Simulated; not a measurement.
**H started in the widest void in zincblende ZnS, 65 atoms, charge −1**

How high is the barrier for this jump? The start is relaxed, a band joins it to the far end, and PBEsol and HSE06 are the levels used.

All numbers are computed with an electronic-structure code (PAW, plane waves).

**1. The system as built**

65 atoms (32 Zn, 32 S, 1 H); a = 10.713 Å, b = 10.713 Å, c = 10.713 Å, α = 90.00°, β = 90.00°, γ = 90.00°. All atoms were shaken off their sites by about 0.02 Å along each axis. Defect site 1: (0.500, 0.500, 0.750).

Plan of the steps: (2) PBEsol relaxation at the single k point (¼, ¼, ¼), on 1 × NVIDIA GB200 with 8 threads of Arm Neoverse-V2; (3) HSE06 single point at the single k point (¼, ¼, ¼), on 1 × NVIDIA GB200 with 8 threads of Arm Neoverse-V2; (4) PBEsol band at the single k point (¼, ¼, ¼), on 1 × NVIDIA GB200 with 8 threads of Arm Neoverse-V2; (5) HSE06 single point at the single k point (¼, ¼, ¼), on 1 × NVIDIA GB200 with 8 threads of Arm Neoverse-V2.

**2. Relaxing the atoms with PBEsol**

in.yaml

```yaml
crystal:
  lattice:
    - [10.712536, 0.000000, 0.000000]
    - [0.000000, 10.712536, 0.000000]
    - [0.000000, 0.000000, 10.712536]
  atoms:
    - { symbol: Zn, position: [0.000493, 0.998001, 0.999904] }
    - { symbol: Zn, position: [0.998973, 0.998523, 0.501600] }
    - { symbol: Zn, position: [0.000286, 0.500052, 0.000970] }
    - { symbol: Zn, position: [0.998247, 0.500194, 0.501164] }
    - { symbol: Zn, position: [0.502211, 0.002533, 0.000808] }
    - { symbol: Zn, position: [0.498977, 0.001744, 0.498797] }
    - { symbol: Zn, position: [0.500791, 0.499891, 0.998651] }
    - { symbol: Zn, position: [0.498718, 0.499395, 0.500528] }
    - { symbol: Zn, position: [0.251461, 0.251084, 0.997975] }
    - { symbol: Zn, position: [0.248518, 0.245544, 0.500201] }
    - { symbol: Zn, position: [0.248767, 0.748511, 0.000054] }
    - { symbol: Zn, position: [0.249094, 0.751565, 0.500224] }
    - { symbol: Zn, position: [0.748920, 0.249974, 0.998278] }
    - { symbol: Zn, position: [0.751830, 0.249381, 0.501710] }
    - { symbol: Zn, position: [0.751004, 0.752465, 0.003652] }
    - { symbol: Zn, position: [0.748385, 0.750417, 0.500533] }
    - { symbol: Zn, position: [0.249272, 0.000725, 0.249831] }
    - { symbol: Zn, position: [0.250504, 0.000809, 0.748886] }
    - { symbol: Zn, position: [0.251832, 0.502998, 0.248885] }
    - { symbol: Zn, position: [0.249590, 0.497003, 0.749317] }
    - { symbol: Zn, position: [0.753827, 0.999696, 0.247716] }
    - { symbol: Zn, position: [0.752390, 0.999054, 0.751231] }
    - { symbol: Zn, position: [0.749864, 0.497528, 0.251647] }
    - { symbol: Zn, position: [0.752641, 0.498792, 0.752646] }
    - { symbol: Zn, position: [0.003211, 0.249392, 0.248860] }
    - { symbol: Zn, position: [0.000354, 0.250272, 0.750531] }
    - { symbol: Zn, position: [0.997195, 0.748830, 0.249231] }
    - { symbol: Zn, position: [0.999879, 0.747507, 0.755442] }
    - { symbol: Zn, position: [0.500542, 0.251311, 0.249022] }
    - { symbol: Zn, position: [0.502347, 0.252923, 0.752018] }
    - { symbol: Zn, position: [0.496634, 0.749056, 0.251318] }
    - { symbol: Zn, position: [0.500377, 0.749278, 0.751013] }
    - { symbol: S, position: [0.122441, 0.125136, 0.121270] }
    - { symbol: S, position: [0.127124, 0.124658, 0.629291] }
    - { symbol: S, position: [0.123582, 0.626887, 0.126540] }
    - { symbol: S, position: [0.124628, 0.626171, 0.625228] }
    - { symbol: S, position: [0.626630, 0.126437, 0.122677] }
    - { symbol: S, position: [0.625139, 0.124788, 0.624469] }
    - { symbol: S, position: [0.624316, 0.624660, 0.126838] }
    - { symbol: S, position: [0.625525, 0.623833, 0.624086] }
    - { symbol: S, position: [0.376438, 0.370131, 0.125115] }
    - { symbol: S, position: [0.378164, 0.372553, 0.623491] }
    - { symbol: S, position: [0.375122, 0.873726, 0.122601] }
    - { symbol: S, position: [0.377100, 0.875718, 0.627749] }
    - { symbol: S, position: [0.875353, 0.373173, 0.124859] }
    - { symbol: S, position: [0.875973, 0.375577, 0.624219] }
    - { symbol: S, position: [0.875749, 0.875659, 0.127116] }
    - { symbol: S, position: [0.869874, 0.876180, 0.625090] }
    - { symbol: S, position: [0.374355, 0.122794, 0.376219] }
    - { symbol: S, position: [0.378995, 0.126102, 0.876051] }
    - { symbol: S, position: [0.375013, 0.626568, 0.374342] }
    - { symbol: S, position: [0.374616, 0.623974, 0.875136] }
    - { symbol: S, position: [0.876106, 0.125451, 0.376379] }
    - { symbol: S, position: [0.872071, 0.126923, 0.871910] }
    - { symbol: S, position: [0.876241, 0.623358, 0.376159] }
    - { symbol: S, position: [0.875223, 0.620628, 0.874131] }
    - { symbol: S, position: [0.126442, 0.374974, 0.377350] }
    - { symbol: S, position: [0.123939, 0.372920, 0.874755] }
    - { symbol: S, position: [0.125644, 0.875002, 0.378185] }
    - { symbol: S, position: [0.121178, 0.872002, 0.874277] }
    - { symbol: S, position: [0.624045, 0.377225, 0.372480] }
    - { symbol: S, position: [0.625387, 0.375601, 0.876116] }
    - { symbol: S, position: [0.622959, 0.874833, 0.376011] }
    - { symbol: S, position: [0.627533, 0.875558, 0.872772] }
    - { symbol: H, position: [0.501515, 0.498313, 0.751637] }
  symmetry: { detect: false }
kpoints:
  mp_grid: { grid: [1, 1, 1], shift: [0.25, 0.25, 0.25] }
hamiltonian:
  xc: pbesol
total_charge: -1
scf:
  occupations: { method: fermi_dirac, width: 0.01 }
relax:
  f_tol: 0.03
  max_steps: 80
  escape_saddle: false
  adjacent_minimum: "off"
output:
  forces: true
  eigenvalues: true
  populations: true
  charged_corrections: { epsilon: 8.3 }
```

Started as:

```bash
dft run in.yaml --threads 8 --pin off --max-ram 118750MiB --runs-dir r --events-out ev --progress --plain --backend cuda --devices 0, --max-vram 170GiB
```

Only the run's report was kept, not its log:

```
                           item            value
                    plane waves            23871
                       k points                1
                          bands              354
                      electrons              578
SCF iterations of the last step                5
               free energy (eV)     -133364.6237
        E at zero smearing (eV)     -133364.6237
              Fermi energy (eV)            7.828
           largest force (eV/Å)  0.010 on atom 7
             monopole term (eV)            0.230
```

It took 12 s on 1 × NVIDIA GB200 with 8 threads of Arm Neoverse-V2, shared host; peak host memory 1.9 GiB.

Step by step:

| accepted step | energy change (eV) | largest force component (eV/Å) | SCF cycles |
| --- | --- | --- | --- |
| 1 | 0.000 | 0.758 | 9 |
| 2 | -0.362 | 0.459 | 6 |
| 3 | -0.671 | 0.296 | 8 |
| 4 | -0.872 | 0.316 | 6 |
| 5 | -1.067 | 0.365 | 6 |
| 6 | -1.248 | 0.369 | 5 |
| 7 | -1.432 | 0.382 | 6 |
| 8 | -1.583 | 0.350 | 6 |
| 9 | -1.726 | 0.334 | 6 |
| 10 | -1.844 | 0.248 | 5 |
| 11 | -1.946 | 0.148 | 6 |
| 12 | -1.985 | 0.035 | 6 |
| 13 | -1.986 | 0.037 | 7 |
| 14 | -1.986 | 0.009 | 5 |

Largest shifts, less the median shift:

```
atom  shift (Å)      dx      dy      dz
 H65      2.152   1.232   1.260   1.236
 Zn7      0.363   0.197   0.202  -0.227
Zn32      0.358   0.190  -0.234   0.192
Zn24      0.347  -0.247   0.186   0.157
 S62      0.180  -0.005  -0.180  -0.014
 S52      0.168  -0.168   0.002  -0.001
 S40      0.149  -0.008   0.000  -0.149
 S41      0.144   0.055   0.116  -0.066
```

The shell about the placed atom H65 (Å):

| atom | before (Å) | after (Å) | own shift (Å) |
| --- | --- | --- | --- |
| Zn7 | 2.646 | 1.890 | 0.360 |
| Zn32 | 2.689 | 1.908 | 0.349 |
| Zn24 | 2.690 | 1.937 | 0.343 |
| Zn15 | 4.674 | 2.472 | 0.080 |
| S40 | 2.332 | 2.753 | 0.170 |
| S62 | 2.295 | 2.757 | 0.198 |
| S52 | 2.326 | 2.762 | 0.185 |
| S56 | 4.412 | 2.831 | 0.063 |

Spacing of the frontier levels at the single k point (¼, ¼, ¼): 2.34 eV (6.657 to 8.999 eV).

**3. Single point with HSE06**

in.yaml

```yaml
crystal:
  lattice:
    - [10.712536, 0.000000, 0.000000]
    - [0.000000, 10.712536, 0.000000]
    - [0.000000, 0.000000, 10.712536]
  atoms:
    - { symbol: Zn, position: [0.999496, 0.999129, 0.999377] }
    - { symbol: Zn, position: [0.998991, 0.998532, 0.498683] }
    - { symbol: Zn, position: [0.999659, 0.496645, 0.998668] }
    - { symbol: Zn, position: [0.995143, 0.495121, 0.500622] }
    - { symbol: Zn, position: [0.496954, 0.999378, 0.998724] }
    - { symbol: Zn, position: [0.495375, 0.994526, 0.500868] }
    - { symbol: Zn, position: [0.517739, 0.517483, 0.975638] }
    - { symbol: Zn, position: [0.496141, 0.495752, 0.493287] }
    - { symbol: Zn, position: [0.252364, 0.251980, 0.000773] }
    - { symbol: Zn, position: [0.247741, 0.247287, 0.497843] }
    - { symbol: Zn, position: [0.242245, 0.749614, 0.000215] }
    - { symbol: Zn, position: [0.252203, 0.750086, 0.502404] }
    - { symbol: Zn, position: [0.749897, 0.242022, 0.000128] }
    - { symbol: Zn, position: [0.750342, 0.251563, 0.502155] }
    - { symbol: Zn, position: [0.748207, 0.747866, 0.998483] }
    - { symbol: Zn, position: [0.749844, 0.749478, 0.492714] }
    - { symbol: Zn, position: [0.248497, 0.998634, 0.249185] }
    - { symbol: Zn, position: [0.250791, 0.994432, 0.745603] }
    - { symbol: Zn, position: [0.250944, 0.494920, 0.244866] }
    - { symbol: Zn, position: [0.242927, 0.495661, 0.746250] }
    - { symbol: Zn, position: [0.749160, 0.998995, 0.249596] }
    - { symbol: Zn, position: [0.748493, 0.999310, 0.747173] }
    - { symbol: Zn, position: [0.748521, 0.496536, 0.249971] }
    - { symbol: Zn, position: [0.728086, 0.514838, 0.765498] }
    - { symbol: Zn, position: [0.999035, 0.248106, 0.249116] }
    - { symbol: Zn, position: [0.995118, 0.250075, 0.745733] }
    - { symbol: Zn, position: [0.999436, 0.748777, 0.249676] }
    - { symbol: Zn, position: [0.999644, 0.748062, 0.747246] }
    - { symbol: Zn, position: [0.495284, 0.250485, 0.244922] }
    - { symbol: Zn, position: [0.496098, 0.242645, 0.746308] }
    - { symbol: Zn, position: [0.496905, 0.748155, 0.250004] }
    - { symbol: Zn, position: [0.516670, 0.726126, 0.767078] }
    - { symbol: S, position: [0.124841, 0.124425, 0.123484] }
    - { symbol: S, position: [0.123295, 0.122728, 0.623857] }
    - { symbol: S, position: [0.121663, 0.621862, 0.125417] }
    - { symbol: S, position: [0.121835, 0.622798, 0.620401] }
    - { symbol: S, position: [0.622277, 0.121356, 0.125393] }
    - { symbol: S, position: [0.623151, 0.121480, 0.620415] }
    - { symbol: S, position: [0.625666, 0.625309, 0.129628] }
    - { symbol: S, position: [0.623284, 0.622528, 0.608385] }
    - { symbol: S, position: [0.380087, 0.379636, 0.117114] }
    - { symbol: S, position: [0.372583, 0.372210, 0.622797] }
    - { symbol: S, position: [0.371669, 0.872456, 0.123044] }
    - { symbol: S, position: [0.379844, 0.866800, 0.629933] }
    - { symbol: S, position: [0.872822, 0.371305, 0.123032] }
    - { symbol: S, position: [0.867634, 0.378983, 0.629546] }
    - { symbol: S, position: [0.874827, 0.874372, 0.124912] }
    - { symbol: S, position: [0.872824, 0.872427, 0.621904] }
    - { symbol: S, position: [0.373765, 0.122855, 0.373343] }
    - { symbol: S, position: [0.370213, 0.121534, 0.873364] }
    - { symbol: S, position: [0.370215, 0.622741, 0.372133] }
    - { symbol: S, position: [0.357463, 0.622883, 0.873240] }
    - { symbol: S, position: [0.873398, 0.124301, 0.374867] }
    - { symbol: S, position: [0.875148, 0.121317, 0.872486] }
    - { symbol: S, position: [0.875136, 0.621919, 0.371961] }
    - { symbol: S, position: [0.878910, 0.625015, 0.875620] }
    - { symbol: S, position: [0.123343, 0.373308, 0.373268] }
    - { symbol: S, position: [0.121862, 0.369822, 0.873395] }
    - { symbol: S, position: [0.124790, 0.872931, 0.374951] }
    - { symbol: S, position: [0.121648, 0.874816, 0.872454] }
    - { symbol: S, position: [0.623127, 0.369823, 0.372097] }
    - { symbol: S, position: [0.623423, 0.357525, 0.873017] }
    - { symbol: S, position: [0.622296, 0.874771, 0.371978] }
    - { symbol: S, position: [0.625560, 0.878841, 0.875805] }
    - { symbol: H, position: [0.615007, 0.614661, 0.865150] }
  symmetry: { detect: false }
kpoints:
  mp_grid: { grid: [1, 1, 1], shift: [0.25, 0.25, 0.25] }
hamiltonian:
  xc: hse06
total_charge: -1
scf:
  occupations: { method: fermi_dirac, width: 0.01 }
output:
  forces: true
  eigenvalues: true
  populations: true
  charged_corrections: { epsilon: 8.3 }
  eigenstates: { kpoints: [[0.25, 0.25, 0.25]], e_range: [-6.0, 6.0], localisation: true }
```

Started as:

```bash
dft run in.yaml --threads 8 --pin off --max-ram 118750MiB --runs-dir r --events-out ev --progress --plain --backend cuda --devices 0, --max-vram 170GiB
```

Only the run's report was kept, not its log:

```
                   item             value
            plane waves             23871
               k points                 1
                  bands               354
              electrons               578
         SCF iterations                18
   outer exchange loops                 2
       free energy (eV)      -135155.0211
E at zero smearing (eV)      -135155.0211
      Fermi energy (eV)             7.891
   largest force (eV/Å)  0.046 on atom 40
     monopole term (eV)             0.230
```

Wall time 23 s (1 × NVIDIA GB200 with 8 threads of Arm Neoverse-V2, shared host); peak host memory 4 GiB.

At the single k point (¼, ¼, ¼) the filled levels end at 6.081 eV and the empty ones begin at 9.702 eV, a spacing of 3.62 eV.

The states next to the gap (eigenstates.tsv), from the top filled level:

```
level (eV)  spin  filling  atoms sharing it  main element  its share  largest atom
      0.00  both     2.00               7.1             S       0.44    H65 (0.34)
      3.62  both     0.00              61.3            Zn       0.54             –
      4.02  both     0.00              62.6            Zn       0.54             –
      4.08  both     0.00              58.4            Zn       0.59             –
      4.08  both     0.00              58.4            Zn       0.59             –
```

The largest force by HSE06 is only 0.05 eV/Å (on S40), so the positions lie close to this level's own in this cell.

[end of part 1 of 2]
